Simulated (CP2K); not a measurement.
**SnH4 (SMILES [SnH4]): HF/STO-3G**

Aim: the vertical ionisation energy of SnH4 at HF/STO-3G, from 2 runs. 

Program for the calculation: CP2K 2026.2.

8 further runs of the same task are left out: 7 that didn't finish, 1 set aside as unsound or not needed.

### Step 1. The molecule

SnH4 has 5 atoms, charge 0, and is taken as a singlet. As SMILES, `[SnH4]`. The shape is that of a PBE0-D4/def2-TZVP optimisation.

Bond lengths: Sn1–H2 1.704 Å, Sn1–H3 1.704 Å, Sn1–H4 1.704 Å, Sn1–H5 1.704 Å. Angles: H2–Sn1–H3 109.5°, H2–Sn1–H4 109.5°, H2–Sn1–H5 109.5°, H3–Sn1–H4 109.5°, H3–Sn1–H5 109.5°, H4–Sn1–H5 109.5°.

### Step 2. The energy at HF/STO-3G

Contents of molecule.xyz:

```xyz
5

Sn     0.000030     0.000010     0.000040
H      0.823920    -0.853480     1.222940
H     -1.563610     0.403420     0.543140
H     -0.116810    -0.974610    -1.392490
H      0.856470     1.424640    -0.373640
```

Contents of run.inp:

```
&global
 project_name run
 run_type ENERGY
 print_level MEDIUM
&end global

&force_eval
 method Quickstep
 &dft
  basis_set_file_name ./sto_3g.basis
  potential_file_name POTENTIAL
  &qs
   method GAPW
   eps_default 1.0E-10
  &end qs
  &mgrid
   cutoff 280
   rel_cutoff 50
   ngrids 4
  &end mgrid
  # no periodic images
  &poisson
   periodic NONE
   poisson_solver MULTIPOLE
  &end poisson
  &scf
   scf_guess ATOMIC
   eps_scf 1.0E-07
   max_scf 100
   added_mos 10
   &diagonalization
    algorithm STANDARD
   &end diagonalization
   &mixing
    method DIRECT_P_MIXING
    alpha 0.4
   &end mixing
  &end scf
  # functional
  &xc
   &xc_functional NONE
   &end xc_functional
   # exact exchange
   &hf
    fraction 1
    &screening
     eps_schwarz 1.0E-10
    &end screening
    &memory
     max_memory 1050
    &end memory
   &end hf
  &end xc
  &print
   &moments
    periodic F
    reference COM
    max_moment 1
   &end moments
   &mo ON
    energies T
    occupation_numbers T
    ndigits 6
    &each
     qs_scf 0
    &end each
    add_last NUMERIC
   &end mo
   &lowdin ON
   &end lowdin
   &hirshfeld OFF
   &end hirshfeld
   &mo_molden ON
    ndigits 8
   &end mo_molden
  &end print
 &end dft
 &subsys
  &cell
   abc 9.4 9.4 9.6
   periodic NONE
  &end cell
  &topology
   coord_file_name molecule.xyz
   coord_file_format XYZ
   &center_coordinates
   &end center_coordinates
  &end topology
  &kind Sn
   basis_set STO-3G
   potential ALL
   lebedev_grid 194
   radial_grid 100
   &potential
    10 20 20
    0.50000000 0
   &end potential
  &end kind
  &kind H
   basis_set STO-3G
   potential ALL
   lebedev_grid 194
   radial_grid 100
  &end kind
 &end subsys
&end force_eval
```

The run is started by

```console
$ OMP_NUM_THREADS=1 cp2k.psmp -i run.inp > run.out 2>&1
```

What it wrote:

```text
CP2K| version string:                                       CP2K version 2026.2
[...]
 GLOBAL| Method name                                                        CP2K
[...]
 GLOBAL| Run type                                                         ENERGY
[...]
 *** WARNING in qs_environment.F:2210 :: More added MOs requested than     ***
 *** available. The full set of unoccupied MOs will be used. Use           ***
 *** 'ADDED_MOS -1' to always use all available MOs and to get rid of this ***
[...]
 DFT| Spin restricted Kohn-Sham (RKS) calculation                            RKS
 DFT| Multiplicity                                                             1
[...]
 DFT| Charge                                                                   0
[...]
 QS| Method:                                                                GAPW
[...]
 QS| Density cutoff [a.u.]:                                                140.0
[...]
 QS| Relative density cutoff [a.u.]:                                        25.0
[...]
                             - Atoms:                                          5
[...]
                             - Spherical basis functions:                     31
[...]
 Number of electrons:                                                         54
[...]
     1 P_Mix/Diag. 0.40E+00    1.1     1.27179676     -5964.7835122528 -5.96E+03
[...]
    13 DIIS/Diag.  0.31E-07    0.2     0.00000002     -5965.6126315778  5.46E-12
  *** SCF run converged in    13 steps ***
[...]
  Overlap energy of the core charge distribution:               0.00000013980002
  Self energy of the core charge distribution:              -1416.11585470486853
  Core Hamiltonian energy:                                  -5128.72673505798411
  Hartree energy:                                             332.08882774766175
  Exchange-correlation energy:                                  0.00000000000000
  Hartree-Fock Exchange energy:                              -161.00072607691968
[...]
                     Mulliken Population Analysis
 #  Atom  Element  Kind  Atomic population                           Net charge
       1     Sn       1         49.264385                              0.735615
       2     H        2          1.184067                             -0.184067
       3     H        2          1.183741                             -0.183741
       4     H        2          1.183906                             -0.183906
       5     H        2          1.183901                             -0.183901
 # Total charge                             54.000000                  0.000000
[...]
  Dipole moment [Debye]
    X= -0.1649304E-02 Y=  0.1122493E-02 Z= -0.2268113E-03  Total=      0.0020079
 ENERGY| Total FORCE_EVAL ( QS ) energy [hartree]          -5965.612631577848333
[...]
```

It took 3.9 s on 1 thread of Arm Neoverse V2, shared host; peak memory 0.46 GiB.

### Step 3. The doublet cation

Contents of molecule.inp:

```
&GLOBAL
    PROJECT_NAME molecule
    RUN_TYPE ENERGY
    PRINT_LEVEL MEDIUM
&END GLOBAL
&FORCE_EVAL
    METHOD QS
    &DFT
        BASIS_SET_FILE_NAME ./sto_3g.basis
        POTENTIAL_FILE_NAME POTENTIAL
        CHARGE 1
        MULTIPLICITY 2
        UKS T
        &QS
            METHOD GAPW
            EPS_DEFAULT 1.0E-10
        &END QS
        &MGRID
            CUTOFF 280
            REL_CUTOFF 50
            NGRIDS 4
        &END MGRID
        &POISSON
            PERIODIC NONE
            POISSON_SOLVER MULTIPOLE
        &END POISSON
        &SCF
            SCF_GUESS ATOMIC
            EPS_SCF 1.0E-07
            MAX_SCF 100
            ADDED_MOS 10
            &DIAGONALIZATION
                ALGORITHM STANDARD
            &END DIAGONALIZATION
            &MIXING
                METHOD DIRECT_P_MIXING
                ALPHA 0.4
            &END MIXING
        &END SCF
        &XC
            &XC_FUNCTIONAL NONE
            &END XC_FUNCTIONAL
            &HF
                FRACTION 1
                &SCREENING
                    EPS_SCHWARZ 1.0E-10
                &END SCREENING
                &MEMORY
                    MAX_MEMORY 1050
                &END MEMORY
            &END HF
        &END XC
        &PRINT
            &MOMENTS
                PERIODIC F
                REFERENCE COM
                MAX_MOMENT 1
            &END MOMENTS
            &MO ON
                ENERGIES T
                OCCUPATION_NUMBERS T
                NDIGITS 6
                &EACH
                    QS_SCF 0
                &END EACH
                ADD_LAST NUMERIC
            &END MO
            &LOWDIN ON
            &END LOWDIN
            &HIRSHFELD OFF
            &END HIRSHFELD
        &END PRINT
    &END DFT
    &SUBSYS
        &CELL
            ABC 9.4 9.4 9.6
            PERIODIC NONE
        &END CELL
        &COORD
            Sn     5.053600     4.474995     4.884815
            H      5.877490     3.621505     6.107715
            H      3.489960     4.878405     5.427915
            H      4.936760     3.500375     3.492285
            H      5.910040     5.899625     4.511135
        &END COORD
        &KIND Sn
            BASIS_SET STO-3G
            POTENTIAL ALL
            LEBEDEV_GRID 194
            RADIAL_GRID 100
            &POTENTIAL
                10 20 20
                0.50000000 0
            &END POTENTIAL
        &END KIND
        &KIND H
            BASIS_SET STO-3G
            POTENTIAL ALL
            LEBEDEV_GRID 194
            RADIAL_GRID 100
        &END KIND
    &END SUBSYS
&END FORCE_EVAL
```

The run is started by

```console
$ OMP_NUM_THREADS=1 cp2k.psmp -i molecule.inp -o molecule.out
```

What it wrote, shortened:

```text
CP2K| version string:                                       CP2K version 2026.2
[...]
 GLOBAL| Method name                                                        CP2K
[...]
 GLOBAL| Run type                                                         ENERGY
[...]
 DFT| Spin unrestricted (spin-polarized) Kohn-Sham calculation               UKS
 DFT| Multiplicity                                                             2
[...]
 DFT| Charge                                                                   1
[...]
 QS| Method:                                                                GAPW
[...]
 QS| Density cutoff [a.u.]:                                                140.0
[...]
 QS| Relative density cutoff [a.u.]:                                        25.0
[...]
                             - Atoms:                                          5
[...]
                             - Spherical basis functions:                     31
[...]
 Number of electrons:                                                         27
[...]
     1 P_Mix/Diag. 0.40E+00    1.1     0.52458291     -5895.9772255486 -5.90E+03
[...]
    56 DIIS/Diag.  0.30E-06    0.3     0.00000010     -5965.2640802310 -1.82E-12
  *** SCF run converged in    56 steps ***
[...]
  Overlap energy of the core charge distribution:               0.00000013980002
  Self energy of the core charge distribution:              -1416.11585470486853
  Core Hamiltonian energy:                                  -5129.22130367938189
  Hartree energy:                                             332.66801503688140
  Exchange-correlation energy:                                  0.00000000000000
  Hartree-Fock Exchange energy:                              -160.62714319322731
[...]
  Ideal and single determinant S**2 :                    0.750000       0.763281
[...]
                     Mulliken Population Analysis
 #  Atom  Element  Kind  Atomic population (alpha,beta) Net charge  Spin moment
       1     Sn       1        24.514754    24.471614     1.013632     0.043140
       2     H        2         0.561980     0.494463    -0.056442     0.067517
[...]
  Dipole moment [Debye]
    X= -0.2451145E+01 Y=  0.6320019E+00 Z=  0.8452643E+00  Total=      2.6687090
 ENERGY| Total FORCE_EVAL ( QS ) energy [hartree]          -5965.264080230952459
[...]
```

It took 17 s on 1 thread of Arm Neoverse V2, shared host; peak memory 0.48 GiB.

### Step 4. Outcome

At HF/STO-3G:

| quantity | value |
| --- | --- |
| singlet SnH4: total energy | -5965.61263 Eh |
| singlet SnH4: dipole moment | 0.00 D |
| singlet SnH4: HOMO energy | -10.25 eV |
| singlet SnH4: LUMO energy | 12.78 eV |
| singlet SnH4: HOMO–LUMO gap | 23.04 eV |
| doublet cation: total energy | -5965.26408 Eh |
| doublet cation: HOMO energy (highest over α and β) | -16.93 eV |
| doublet cation: LUMO energy (lowest over α and β) | -8.84 eV |
| doublet cation: ⟨S²⟩ | 0.763 |
| vertical ionisation energy (to the doublet cation) | 9.485 eV |

In words: Removing an electron at fixed nuclei costs 9.48 eV (915 kJ/mol). The negative HOMO energy of the first species, 10.25 eV, lies 0.77 eV above that difference. In a minimal basis such a difference can be off by several eV, whatever the method. Relativity is left out (singlet SnH4) although the molecule holds a heavy atom. Relativity is left out (doublet cation) although the molecule holds a heavy atom.
